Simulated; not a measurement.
# Zn3Se3Cl: the cost of one run

Method: DFT PBEsol, scalar-relativistic, plane waves, PAW.

6 further runs of the same task are left out: 1 that didn't finish, 5 set aside as unsound or not needed.

**1. The starting structure**

The structure is trigonal, space group P3m1 (No. 156). The conventional cell has a = 3.983 Å, b = 3.983 Å, c = 24.318 Å, α = 90.00°, β = 90.00°, γ = 120.00°. Se (site symmetry 3m) is surrounded by 3 Zn at 2.44 Å. Around Zn (site symmetry 3m) lie 4 Se at 2.44 Å. Se (site symmetry 3m) is surrounded by 4 Zn at 2.39 to 2.44 Å. Zn (site symmetry 3m) is surrounded by 4 Se at 2.39 to 2.71 Å. Se (site symmetry 3m) is surrounded by 4 Zn at 2.32 to 2.71 Å. Zn (site symmetry 3m) has 3 Se at 2.32 Å in its first shell of neighbours.

As a file:

```
CELL_PARAMETERS angstrom
3.98327 0.00000 0.00000
-1.99164 3.44962 0.00000
0.00000 0.00000 24.31774
ATOMIC_POSITIONS crystal
Se 0.00000 0.00000 0.34954
Zn 0.33333 0.66667 0.38297
Se 0.33333 0.66667 0.48328
Zn 0.66667 0.33333 0.50971
Se 0.66667 0.33333 0.62097
Zn 0.00000 0.00000 0.63440
```

Planes are indexed in the bulk's conventional cell (F-43m (No. 216)), a = 5.633 Å, b = 5.633 Å, c = 5.633 Å, α = 90.00°, β = 90.00°, γ = 90.00°.

It is a (111) slab, 7.3 Å thick as cut, with 17 Å of vacuum; its outer planes are Zn (top) and Se (bottom). An earlier relaxation, lower half held, gave -26117.7380 eV, work function 2.51 eV (top face), 6.42 eV (bottom face), dipole along +c 0.297 e·Å per cell.

**2. Start: Cl, top (Zn)**

With the adsorbate the run is spin-polarised.

input.yaml

```yaml
crystal:
  lattice:
    - [3.9832742426, 0.0, 0.0]
    - [-1.9916371213, 3.4496166843, 0.0]
    - [0.0, 0.0, 26.3177420499]
  atoms:
    - { symbol: Se, position: [0.0, 0.0, 0.3229760358] }
    - { symbol: Zn, position: [0.3333333333, 0.6666666667, 0.3538708766] }
    - { symbol: Se, position: [0.3333333333, 0.6666666667, 0.4465553989] }
    - { symbol: Zn, position: [0.6666666667, 0.3333333333, 0.4709752469] }
    - { symbol: Se, position: [0.6666666667, 0.3333333333, 0.5737779233] }
    - { symbol: Zn, position: [0.0, 0.0, 0.5861920952] }
    - { symbol: Cl, position: [0.0, 0.0, 0.6713057799], spin: 1.0 }
basis:
  ecutwfc: 420
kpoints:
  mp_grid: { grid: [9, 9, 1] }
hamiltonian:
  xc: pbesol
scf:
  occupations: { method: gaussian, width: 0.05 }
output:
  forces: true
  eigenvalues: true
  populations: true
  write_density: true
  write_potential: true
  elf: true
  volumetric_format: npy
magnetization:
  spin_polarized: true
relax:
  adjacent_minimum: "off"
  f_tol: 0.03
  max_steps: 70
  constraints: [{ sites: [0, 1, 2] }]
efield:
  axis: 3
  dipole_correction: true
  ramp_width: 0.04
```

Launch:

```console
dft run input.yaml --threads 2 --pin off --max-ram 5120MiB --backend cpu --events-out ev --progress --plain --runs-dir out
```

What time and memory should one allow on 2 threads of Arm Neoverse V1, shared host?

About 8 min, with a peak of 0.97 GiB.
